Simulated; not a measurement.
**AcN: finding the volume of zero pressure**

The cell of AcN is brought to zero pressure in steps from a wide start, first on a coarse mesh.

Method: DFT PBE, scalar-relativistic, plane waves, PAW.

2 further runs of the same task are left out: 1 for a known fault of the program, 1 that didn't finish.

## (1) The structure to begin with

Symmetry: F-43m, No. 216, cubic system. The conventional cell has a = 6.317 Å, b = 6.317 Å, c = 6.317 Å, α = 90.00°, β = 90.00°, γ = 90.00°. Ac (site symmetry -43m) is surrounded by 4 N at 2.74 Å. N (site symmetry -43m) has 4 Ac at 2.74 Å as nearest neighbours.

Structure file:

```
CELL_PARAMETERS angstrom
0.00000 3.15841 3.15841
3.15841 0.00000 3.15841
3.15841 3.15841 0.00000
ATOMIC_POSITIONS crystal
Ac 0.00000 0.00000 0.00000
N 0.25000 0.25000 0.25000
```

## (2) Coarse mesh, 31.51 Å³/atom

The input, input.yaml:

```yaml
crystal:
  lattice:
    - [0.0, 3.1584118495, 3.1584118495]
    - [3.1584118495, 0.0, 3.1584118495]
    - [3.1584118495, 3.1584118495, 0.0]
  atoms:
    - { symbol: Ac, position: [0.0, 0.0, 0.0] }
    - { symbol: "N", position: [0.25, 0.25, 0.25] }
basis:
  ecutwfc: 600
  ecutrho_ratio: 5
kpoints:
  mp_grid: { grid: [6, 6, 6] }
hamiltonian:
  xc: pbe
scf:
  occupations: { method: gaussian, width: 0.1 }
output:
  forces: true
  stress: true
  eigenvalues: true
```

Launch:

```
$ dft run input.yaml --threads 2 --pin off --max-ram 5632MiB --backend cpu --events-out ev --progress --plain --runs-dir out
```

Output, cut to the lines that bear on the results:

```text
Warning: RAYON_NUM_THREADS=2 ignored (pool sized by the plan → 2); use --threads N
[...]
Pseudopotentials: kind: paw
Pseudopotential: Ac, paw, valence charge 21, recommended cutoff 590 eV (normal), Ac.paw
Pseudopotential: N, paw, valence charge 5, recommended cutoff 420 eV (normal), N.paw
Functional definition: PBE
[...]
Crystal: 2 atoms, lattice volume = 63.014 Å³
Basis set: ecut = 600 eV, 2085 PW (Γ), exchange–correlation on 80×80×80 points (8 copies of the dense FFT grid, shifted against one another)
Bands: 17, of which v1, the nominal top of the filled ones, is band 13 counted from 1 (12 counted from 0)
Symmetry: 24 space group operations
Space group: F-43m (ITA 216), of the structure as read, at distance tolerance 4.0e-5 Å
k-points: 16 of 216 (time reversal used)
[...]
SCF iter   1: F=—  HF=-16420.419306 eV  |F-HF|=—  |Δ(HF+E_count)|=         —  Δρ=3.28e-2  dr2=1.43e0  ethr=3.10e-3  ⟨swp⟩=10.6  Hψ=2021  notcnv=0
[...]
SCF iter   7: F=-16420.087310 eV  HF=-16420.087310 eV  |F-HF|=2.95e-10  |Δ(HF+E_count)|=   2.96e-7  Δρ=3.72e-6  dr2=3.97e-9  ethr=3.85e-10  ⟨swp⟩=10.0  Hψ=1779  notcnv=0
[...]
SCF converged after 7 iterations
Free energy (F): -16420.087310 eV
[...]
E sigma→0 (E₀):  -16420.086796 eV
Entropy (-TS):   -0.001026 eV (-0.513 meV/atom)
Fermi energy:    8.363448 eV
[...]
--- Forces (eV/Å), atoms counted from 1 ---
  atom   1  Ac     0.00000000    -0.00000000     0.00000000
  atom   2  N     -0.00000000     0.00000000     0.00000000
[...]
--- Stress (GPa, compression-positive) ---
      -11.297635       0.000000      -0.000000
       -0.000000     -11.297635       0.000000
       -0.000000       0.000000     -11.297635
  P = ⅓ Tr σ = -11.2976 GPa (-112.976 kbar)
--- Band table (eV; the first three rows and the last of 16) ---
  k-point 0: bands = ["-65.1789", "-65.1789", "-65.1683", "-65.1683", "-65.1683", "-25.9294", "-5.4383", "-5.4383", "-5.4383", "-3.0342", "7.0535", "7.0535", "7.0535", "8.3562", "12.8430", "12.8430", "13.1521"]
[...]
```

Wall time 2 s (2 threads of Arm Neoverse V1, shared host); peak memory 0.43 GiB.

## (3) Coarse mesh, 29.93 Å³/atom

input.yaml, as its differences from that of step 2:

```diff
@@ -2,5 +2,5 @@
   lattice:
-    - [0.0, 3.1584118495, 3.1584118495]
-    - [3.1584118495, 0.0, 3.1584118495]
-    - [3.1584118495, 3.1584118495, 0.0]
+    - [0.0, 3.1048691016, 3.1048691016]
+    - [3.1048691016, 0.0, 3.1048691016]
+    - [3.1048691016, 3.1048691016, 0.0]
   atoms:
```

Launch:

```
$ dft run input.yaml --threads 2 --pin off --max-ram 5632MiB --backend cpu --events-out ev --progress --plain --runs-dir out
```

Output, cut to the lines that bear on the results:

```text
[...]
SCF converged after 7 iterations
Free energy (F): -16420.295184 eV
[...]
E sigma→0 (E₀):  -16420.294792 eV
Entropy (-TS):   -0.000784 eV (-0.392 meV/atom)
Fermi energy:    8.963942 eV
[...]
--- Forces (eV/Å), atoms counted from 1 ---
  atom   1  Ac     0.00000000    -0.00000000     0.00000000
  atom   2  N     -0.00000000     0.00000000    -0.00000000
[...]
--- Stress (GPa, compression-positive) ---
       -9.760264       0.000000      -0.000000
        0.000000      -9.760264       0.000000
       -0.000000       0.000000      -9.760264
  P = ⅓ Tr σ = -9.7603 GPa (-97.603 kbar)
--- Band table (eV; the first three rows and the last of 16) ---
  k-point 0: bands = ["-64.3629", "-64.3629", "-64.3520", "-64.3520", "-64.3520", "-25.1506", "-4.6592", "-4.6592", "-4.6592", "-2.5448", "7.5251", "7.5251", "7.5251", "8.9864", "13.6034", "13.6034", "13.8502"]
[...]
```

It took 2 s on 2 threads of Arm Neoverse V1, shared host; peak memory 0.42 GiB.

## (4) Coarse mesh, 28.44 Å³/atom

input.yaml, as its differences from that of step 3:

```diff
@@ -2,5 +2,5 @@
   lattice:
-    - [0.0, 3.1048691016, 3.1048691016]
-    - [3.1048691016, 0.0, 3.1048691016]
-    - [3.1048691016, 3.1048691016, 0.0]
+    - [0.0, 3.0522340332, 3.0522340332]
+    - [3.0522340332, 0.0, 3.0522340332]
+    - [3.0522340332, 3.0522340332, 0.0]
   atoms:
```

Launch:

```
$ dft run input.yaml --threads 2 --pin off --max-ram 5632MiB --backend cpu --events-out ev --progress --plain --runs-dir out
```

Output, cut to the lines that bear on the results:

```text
[...]
SCF converged after 7 iterations
Free energy (F): -16420.459831 eV
[...]
E sigma→0 (E₀):  -16420.459531 eV
Entropy (-TS):   -0.000600 eV (-0.300 meV/atom)
Fermi energy:    9.600147 eV
[...]
--- Forces (eV/Å), atoms counted from 1 ---
  atom   1  Ac     0.00000000    -0.00000000    -0.00000000
  atom   2  N     -0.00000000     0.00000000     0.00000000
[...]
--- Stress (GPa, compression-positive) ---
       -7.767794      -0.000000      -0.000000
        0.000000      -7.767794       0.000000
       -0.000000       0.000000      -7.767794
  P = ⅓ Tr σ = -7.7678 GPa (-77.678 kbar)
--- Band table (eV; the first three rows and the last of 16) ---
  k-point 0: bands = ["-63.5193", "-63.5193", "-63.5081", "-63.5081", "-63.5081", "-24.3495", "-3.8535", "-3.8535", "-3.8535", "-2.0318", "8.0170", "8.0170", "8.0170", "9.6437", "14.3939", "14.3939", "14.5709"]
[...]
```

It took 1.9 s on 2 threads of Arm Neoverse V1, shared host; peak memory 0.41 GiB.

## (5) Coarse mesh, 27.01 Å³/atom

input.yaml, as its differences from that of step 4:

```diff
@@ -2,5 +2,5 @@
   lattice:
-    - [0.0, 3.0522340332, 3.0522340332]
-    - [3.0522340332, 0.0, 3.0522340332]
-    - [3.0522340332, 3.0522340332, 0.0]
+    - [0.0, 3.000491257, 3.000491257]
+    - [3.000491257, 0.0, 3.000491257]
+    - [3.000491257, 3.000491257, 0.0]
   atoms:
```

Launch:

```
$ dft run input.yaml --threads 2 --pin off --max-ram 5632MiB --backend cpu --events-out ev --progress --plain --runs-dir out
```

Output, cut to the lines that bear on the results:

```text
[...]
SCF converged after 7 iterations
Free energy (F): -16420.576398 eV
[...]
E sigma→0 (E₀):  -16420.576150 eV
Entropy (-TS):   -0.000496 eV (-0.248 meV/atom)
Fermi energy:    10.272168 eV
[...]
--- Forces (eV/Å), atoms counted from 1 ---
  atom   1  Ac     0.00000000     0.00000000     0.00000000
  atom   2  N     -0.00000000     0.00000000     0.00000000
[...]
--- Stress (GPa, compression-positive) ---
       -5.253710      -0.000000      -0.000000
        0.000000      -5.253710       0.000000
       -0.000000       0.000000      -5.253710
  P = ⅓ Tr σ = -5.2537 GPa (-52.537 kbar)
--- Band table (eV; the first three rows and the last of 16) ---
  k-point 0: bands = ["-62.6475", "-62.6475", "-62.6360", "-62.6360", "-62.6360", "-23.5265", "-3.0203", "-3.0203", "-3.0203", "-1.4928", "8.5303", "8.5303", "8.5303", "10.3288", "15.2157", "15.2157", "15.3152"]
[...]
```

Run time: 1.8 s. Hardware: 2 threads of Arm Neoverse V1, shared host; peak memory 0.41 GiB.

## (6) Coarse mesh, 25.66 Å³/atom

input.yaml, as its differences from that of step 5:

```diff
@@ -2,5 +2,5 @@
   lattice:
-    - [0.0, 3.000491257, 3.000491257]
-    - [3.000491257, 0.0, 3.000491257]
-    - [3.000491257, 3.000491257, 0.0]
+    - [0.0, 2.9496256465, 2.9496256465]
+    - [2.9496256465, 0.0, 2.9496256465]
+    - [2.9496256465, 2.9496256465, 0.0]
   atoms:
```

Launch:

```
$ dft run input.yaml --threads 2 --pin off --max-ram 5632MiB --backend cpu --events-out ev --progress --plain --runs-dir out
```

Output, cut to the lines that bear on the results:

```text
[...]
SCF converged after 7 iterations
Free energy (F): -16420.639884 eV
[...]
E sigma→0 (E₀):  -16420.639658 eV
Entropy (-TS):   -0.000452 eV (-0.226 meV/atom)
Fermi energy:    10.979773 eV
[...]
--- Forces (eV/Å), atoms counted from 1 ---
  atom   1  Ac     0.00000000     0.00000000     0.00000000
  atom   2  N     -0.00000000     0.00000000    -0.00000000
[...]
--- Stress (GPa, compression-positive) ---
       -2.145210       0.000000      -0.000000
       -0.000000      -2.145210       0.000000
       -0.000000       0.000000      -2.145210
  P = ⅓ Tr σ = -2.1452 GPa (-21.452 kbar)
--- Band table (eV; the first three rows and the last of 16) ---
  k-point 0: bands = ["-61.7470", "-61.7470", "-61.7352", "-61.7352", "-61.7352", "-22.6822", "-2.1586", "-2.1586", "-2.1586", "-0.9252", "9.0661", "9.0661", "9.0661", "11.0426", "16.0705", "16.0705", "16.0841"]
[...]
```

Run time: 1.8 s. Hardware: 2 threads of Arm Neoverse V1, shared host; peak memory 0.4 GiB.

## (7) Coarse mesh, 24.92 Å³/atom

input.yaml, as its differences from that of step 6:

```diff
@@ -2,5 +2,5 @@
   lattice:
-    - [0.0, 2.9496256465, 2.9496256465]
-    - [2.9496256465, 0.0, 2.9496256465]
-    - [2.9496256465, 2.9496256465, 0.0]
+    - [0.0, 2.9207101917, 2.9207101917]
+    - [2.9207101917, 0.0, 2.9207101917]
+    - [2.9207101917, 2.9207101917, 0.0]
   atoms:
```

Launch:

```
$ dft run input.yaml --threads 2 --pin off --max-ram 5632MiB --backend cpu --events-out ev --progress --plain --runs-dir out
```

Output, cut to the lines that bear on the results:

```text
[...]
SCF converged after 7 iterations
Free energy (F): -16420.650370 eV
[...]
E sigma→0 (E₀):  -16420.650145 eV
Entropy (-TS):   -0.000449 eV (-0.225 meV/atom)
Fermi energy:    11.403997 eV
[...]
--- Forces (eV/Å), atoms counted from 1 ---
  atom   1  Ac     0.00000000     0.00000000    -0.00000000
  atom   2  N     -0.00000000     0.00000000     0.00000000
[...]
--- Stress (GPa, compression-positive) ---
       -0.053178      -0.000000       0.000000
        0.000000      -0.053178       0.000000
       -0.000000       0.000000      -0.053178
  P = ⅓ Tr σ = -0.0532 GPa (-0.532 kbar)
--- Band table (eV; the first three rows and the last of 16) ---
  k-point 0: bands = ["-61.2149", "-61.2149", "-61.2029", "-61.2029", "-61.2029", "-22.1861", "-1.6488", "-1.6488", "-1.6488", "-0.5841", "9.3855", "9.3855", "9.3855", "11.4672", "16.5387", "16.5387", "16.5387"]
[...]
```

Run time: 1.8 s. Hardware: 2 threads of Arm Neoverse V1, shared host; peak memory 0.4 GiB.

## (8) Fine mesh, 24.92 Å³/atom

input.yaml, as its differences from that of step 7:

```diff
@@ -12,3 +12,3 @@
 kpoints:
-  mp_grid: { grid: [6, 6, 6] }
+  mp_grid: { grid: [10, 10, 10] }
 hamiltonian:
@@ -16,3 +16,3 @@
 scf:
-  occupations: { method: gaussian, width: 0.1 }
+  occupations: { method: gaussian, width: 0.01 }
 output:
@@ -21 +21,7 @@
   eigenvalues: true
+checkpoint:
+  read: start.run
+  write: ck
+  compress: false
+  write_wavefunctions: false
+  write_every: 100000
```

Launch:

```
$ dft run input.yaml --threads 2 --pin off --max-ram 5632MiB --backend cpu --events-out ev --progress --plain --runs-dir out
```

Output, cut to the lines that bear on the results:

```text
[...]
SCF converged after 4 iterations
Free energy (F): -16420.650209 eV
[...]
E sigma→0 (E₀):  -16420.650209 eV
Fermi energy:    11.371671 eV
[...]
--- Forces (eV/Å), atoms counted from 1 ---
  atom   1  Ac     0.00000000     0.00000000    -0.00000000
  atom   2  N     -0.00000000     0.00000000    -0.00000000
[...]
--- Stress (GPa, compression-positive) ---
       -0.050436      -0.000000      -0.000000
       -0.000000      -0.050436       0.000000
       -0.000000       0.000000      -0.050436
  P = ⅓ Tr σ = -0.0504 GPa (-0.504 kbar)
--- Band table (eV; the first three rows and the last of 47) ---
  k-point 0: bands = ["-61.2142", "-61.2142", "-61.2021", "-61.2021", "-61.2021", "-22.1854", "-1.6482", "-1.6482", "-1.6482", "-0.5816", "9.3874", "9.3874", "9.3874", "11.4683", "16.5393", "16.5393", "16.5393"]
[...]
```

Run time: 4.1 s. Hardware: 2 threads of Arm Neoverse V1, shared host; peak memory 0.46 GiB.

start.run is the saved state of the run that this one goes on from.

## (9) Fine mesh, 24.82 Å³/atom

The input, input.yaml:

```yaml
crystal:
  lattice:
    - [0.0, 2.9168107075, 2.9168107075]
    - [2.9168107075, 0.0, 2.9168107075]
    - [2.9168107075, 2.9168107075, 0.0]
  atoms:
    - { symbol: Ac, position: [0.0, 0.0, 0.0] }
    - { symbol: "N", position: [0.25, 0.25, 0.25] }
basis:
  ecutwfc: 600
  ecutrho_ratio: 5
kpoints:
  mp_grid: { grid: [10, 10, 10] }
hamiltonian:
  xc: pbe
scf:
  occupations: { method: gaussian, width: 0.01 }
output:
  forces: true
  stress: true
  eigenvalues: true
```

Launch:

```
$ dft run input.yaml --threads 2 --pin off --max-ram 5632MiB --backend cpu --events-out ev --progress --plain --runs-dir out
```

Output, cut to the lines that bear on the results:

```text
[...]
SCF converged after 7 iterations
Free energy (F): -16420.650083 eV
[...]
E sigma→0 (E₀):  -16420.650083 eV
Fermi energy:    11.430158 eV
[...]
--- Forces (eV/Å), atoms counted from 1 ---
  atom   1  Ac     0.00000000     0.00000000     0.00000000
  atom   2  N     -0.00000000     0.00000000     0.00000000
[...]
--- Stress (GPa, compression-positive) ---
        0.251453       0.000000      -0.000000
       -0.000000       0.251453       0.000000
       -0.000000       0.000000       0.251453
  P = ⅓ Tr σ = 0.2515 GPa (2.515 kbar)
--- Band table (eV; the first three rows and the last of 47) ---
  k-point 0: bands = ["-61.1412", "-61.1412", "-61.1291", "-61.1291", "-61.1291", "-22.1176", "-1.5783", "-1.5783", "-1.5783", "-0.5345", "9.4313", "9.4313", "9.4313", "11.5267", "16.6016", "16.6016", "16.6016"]
[...]
```

Run time: 4.7 s. Hardware: 2 threads of Arm Neoverse V1, shared host; peak memory 0.46 GiB.

## (10) Fine mesh, 24.90 Å³/atom

input.yaml, as its differences from that of step 9:

```diff
@@ -2,5 +2,5 @@
   lattice:
-    - [0.0, 2.9168107075, 2.9168107075]
-    - [2.9168107075, 0.0, 2.9168107075]
-    - [2.9168107075, 2.9168107075, 0.0]
+    - [0.0, 2.9200534394, 2.9200534394]
+    - [2.9200534394, 0.0, 2.9200534394]
+    - [2.9200534394, 2.9200534394, 0.0]
   atoms:
```

Launch:

```
$ dft run input.yaml --threads 2 --pin off --max-ram 5632MiB --backend cpu --events-out ev --progress --plain --runs-dir out
```

Output, cut to the lines that bear on the results:

```text
Warning: RAYON_NUM_THREADS=2 ignored (pool sized by the plan → 2); use --threads N
[...]
[... 4 set-up lines as earlier in the session ...]
[...]
Crystal: 2 atoms, lattice volume = 49.797 Å³
Basis set: ecut = 600 eV, 1687 PW (Γ), exchange–correlation on 80×80×80 points (8 copies of the dense FFT grid, shifted against one another)
Bands: 17, of which v1, the nominal top of the filled ones, is band 13 counted from 1 (12 counted from 0)
[... 1 set-up line as earlier in the session ...]
Space group: F-43m (ITA 216), of the structure as read, at distance tolerance 3.7e-5 Å
k-points: 47 of 1000 (time reversal used)
[...]
SCF iter   1: F=—  HF=-16421.156298 eV  |F-HF|=—  |Δ(HF+E_count)|=         —  Δρ=4.58e-2  dr2=2.18e0  ethr=3.10e-3  ⟨swp⟩=10.7  Hψ=5980  notcnv=0
[...]
SCF iter   7: F=-16420.650214 eV  HF=-16420.650214 eV  |F-HF|=2.16e-9  |Δ(HF+E_count)|=   3.72e-7  Δρ=3.12e-6  dr2=3.16e-9  ethr=3.85e-10  ⟨swp⟩=8.6  Hψ=4687  notcnv=0
[...]
SCF converged after 7 iterations
Free energy (F): -16420.650214 eV
[...]
E sigma→0 (E₀):  -16420.650214 eV
Fermi energy:    11.381514 eV
[...]
--- Forces (eV/Å), atoms counted from 1 ---
  atom   1  Ac     0.00000000     0.00000000     0.00000000
  atom   2  N     -0.00000000     0.00000000     0.00000000
[...]
--- Stress (GPa, compression-positive) ---
       -0.000029      -0.000000      -0.000000
       -0.000000      -0.000029       0.000000
       -0.000000       0.000000      -0.000029
  P = ⅓ Tr σ = -0.0000 GPa (-0.000 kbar)
--- Band table (eV; the first three rows and the last of 47) ---
  k-point 0: bands = ["-61.2019", "-61.2019", "-61.1898", "-61.1898", "-61.1898", "-22.1740", "-1.6364", "-1.6364", "-1.6364", "-0.5737", "9.3948", "9.3948", "9.3948", "11.4781", "16.5497", "16.5497", "16.5497"]
[...]
```

Wall time 4.7 s (2 threads of Arm Neoverse V1, shared host); peak memory 0.46 GiB.

## (11) Pressure against volume

```
    mesh  volume (Å³/atom)  pressure (GPa)  gap on the mesh
   6×6×6            31.507          -11.30     none (metal)
   6×6×6            29.932           -9.76          0.14 eV
   6×6×6            28.435           -7.77          0.16 eV
   6×6×6            27.013           -5.25          0.18 eV
   6×6×6            25.663           -2.15          0.19 eV
   6×6×6            24.915           -0.05          0.20 eV
10×10×10            24.915           -0.05          0.19 eV
10×10×10            24.816            0.25          0.19 eV
10×10×10            24.898            0.00          0.19 eV
```

## (12) Outcome

```
                   quantity                                                                      value
relaxed cell (conventional)  a = 5.840 Å, b = 5.840 Å, c = 5.840 Å, α = 90.00°, β = 90.00°, γ = 90.00°
                     volume                                                              24.90 Å³/atom
              pressure left                                                                   0.00 GPa
            gap on the mesh                                                                    0.19 eV
```

In words: 9 runs bring the pressure to 0.00 GPa, at 79 % of the first volume. Spin-orbit coupling is left out, which matters for the bands of Ac.

Counted by bands, a gap of 0.10 eV stays open on the mesh in one run that reads as metallic: the smearing reaches across it.
